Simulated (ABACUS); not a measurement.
An input for ABACUS 3.10.1 (NaLaMnMoO6):

run_abacus.py

```python
"""ABACUS run from a structure file: ASE reads it, the script writes STRU, KPT and INPUT."""
import re
import subprocess
from ase.io import read
from ase.units import Bohr

atoms = read("POSCAR")
atoms = atoms[(-atoms.numbers).argsort(kind="stable")]  # ABACUS lists atoms element by element
pseudo = {'La': 'La.paw.z_11.atompaw.wentzcovitch.v1.2.upf', 'Mo': 'Mo_ONCV_PBE-1.0.oncvpsp.upf', 'Mn': 'mn_pbe_v1.5.uspp.F.UPF', 'Na': 'na_pbe_v1.5.uspp.F.UPF', 'O': 'O.pbe-n-kjpaw_psl.0.1.UPF'}
orbital = {}
magmoms = [0.0, 1.0, 4.0, 0.0, 0.0, 0.0, 0.0, 0.0, 0.0, 0.0]
kmesh = [5, 5, 5]
params = {
    'suffix': 'NaLaMnMoO6',
    'calculation': 'scf',
    'basis_type': 'pw',
    'pseudo_dir': './',
    'symmetry': 1,
    'dft_functional': 'pbe',
    'ecutwfc': 55,
    'pseudo_rcut': 10,
    'nspin': 2,
    'nbands': 55,
    'ks_solver': 'dav',
    'smearing_method': 'fd',
    'smearing_sigma': 0.00367493,
    'scf_thr': 1e-08,
    'scf_nmax': 100,
    'mixing_type': 'broyden',
    'mixing_beta': 0.4,
    'cal_force': 1,
    'cal_stress': 1,
    'ecutrho': 440,
    'kpar': 4,
}

symbols = atoms.get_chemical_symbols()
elements = list(dict.fromkeys(symbols))
lines = ["ATOMIC_SPECIES"] + [f"{e} {atoms.get_masses()[symbols.index(e)]:.4f} {pseudo[e]}" for e in elements]
if orbital:
    lines += ["", "NUMERICAL_ORBITAL"] + [orbital[e] for e in elements]
lines += ["", "LATTICE_CONSTANT", f"{1 / Bohr:.10f}", "", "LATTICE_VECTORS"]
lines += [" ".join(f"{x:.10f}" for x in v) for v in atoms.cell]
lines += ["", "ATOMIC_POSITIONS", "Direct"]
for e in elements:
    lines += ["", e, "0.0", str(symbols.count(e))]
    for i, p in enumerate(atoms.get_scaled_positions(wrap=False)):
        if symbols[i] == e:
            mag = "" if magmoms is None else " mag " + " ".join(str(x) for x in (magmoms[i] if isinstance(magmoms[i], list) else [magmoms[i]]))
            lines.append(" ".join(f"{x:.10f}" for x in p) + " 1 1 1" + mag)
open("STRU", "w").write("\n".join(lines) + "\n")
open("KPT", "w").write("K_POINTS\n0\nGamma\n%d %d %d 0 0 0\n" % tuple(kmesh))
open("INPUT", "w").write("INPUT_PARAMETERS\n" + "".join(f"{k:<20s}{v}\n" for k, v in params.items()))

done = subprocess.run(['mpirun', '-np', '4', 'abacus'])
if done.returncode:
    raise SystemExit(done.returncode)
log = open("OUT.NaLaMnMoO6/running_scf.log").read()
print("final energy (eV):", re.findall(r"FINAL_ETOT_IS (\S+)", log))
```

POSCAR

```
NaLaMnMoO6
1.0
   -2.6673541989      2.6673541989      3.8192984834
    2.6673541989     -2.6673541989      3.8192984834
    2.6673541989      2.6673541989     -3.8192984834
Na La Mn Mo O
1 1 1 1 6
Direct
    0.2500000000      0.7500000000      0.5000000000
    0.7500000000      0.2500000000      0.5000000000
    0.5000000000      0.5000000000      0.0000000000
    0.0000000000      0.0000000000      0.0000000000
    0.2076600000      0.2960700000      0.5037100000
    0.2960500000      0.7923400000      0.0884100000
    0.7923600000      0.7039500000      0.4962900000
    0.7039300000      0.2076400000      0.9115900000
    0.2519400000      0.2519400000      0.0000000000
    0.7480600000      0.7480600000      0.0000000000
```

Potentials or basis: SSSP 1.3 efficiency PBE, plane waves.

Launch:

```sh
$ OMP_NUM_THREADS=1 python run_abacus.py > log
```

Q: What does the program do with it?

A: The run stopped without a result. It printed:

running log:

```text
ABACUS v3.10.1

               Atomic-orbital Based Ab-initio Computation at UStc

 ------------------------------------------------------------------------------------

 READING GENERAL INFORMATION
                           global_out_dir = OUT.NaLaMnMoO6/
                           global_in_card = INPUT
                               pseudo_dir = ./
[... 74 lines left out ...]
 The esolver type has been set to : ksdft_pw

 !!!!!!!!!!!!!!!!!!!!!!!!!!!!!!!!!!!!!!!!!!!!!!!!!!!!!!!!!
                         NOTICE
 !!!!!!!!!!!!!!!!!!!!!!!!!!!!!!!!!!!!!!!!!!!!!!!!!!!!!!!!!

 PAW POTENTIAL IS NOT SUPPORTED
 CHECK IN FILE : OUT.NaLaMnMoO6/warning.log

 !!!!!!!!!!!!!!!!!!!!!!!!!!!!!!!!!!!!!!!!!!!!!!!!!!!!!!!!!
                         NOTICE
 !!!!!!!!!!!!!!!!!!!!!!!!!!!!!!!!!!!!!!!!!!!!!!!!!!!!!!!!!
 Check in file : OUT.NaLaMnMoO6/warning.log
```

On the terminal:

```text
ABACUS v3.10.1

               Atomic-orbital Based Ab-initio Computation at UStc

256

 !!!!!!!!!!!!!!!!!!!!!!!!!!!!!!!!!!!!!!!!!!!!!!!!!!!!!!!!!
                         NOTICE
 !!!!!!!!!!!!!!!!!!!!!!!!!!!!!!!!!!!!!!!!!!!!!!!!!!!!!!!!!

 PAW POTENTIAL IS NOT SUPPORTED
 CHECK IN FILE : OUT.NaLaMnMoO6/warning.log

 !!!!!!!!!!!!!!!!!!!!!!!!!!!!!!!!!!!!!!!!!!!!!!!!!!!!!!!!!
                         NOTICE
 !!!!!!!!!!!!!!!!!!!!!!!!!!!!!!!!!!!!!!!!!!!!!!!!!!!!!!!!!
```

Time and hardware: the PBE equation of state behind this (10 atoms in its input) lasted 2.9 s of wall time on 4 MPI ranks of AMD EPYC 7R43 (Zen 3). The host was shared with other jobs, which can slow a run.
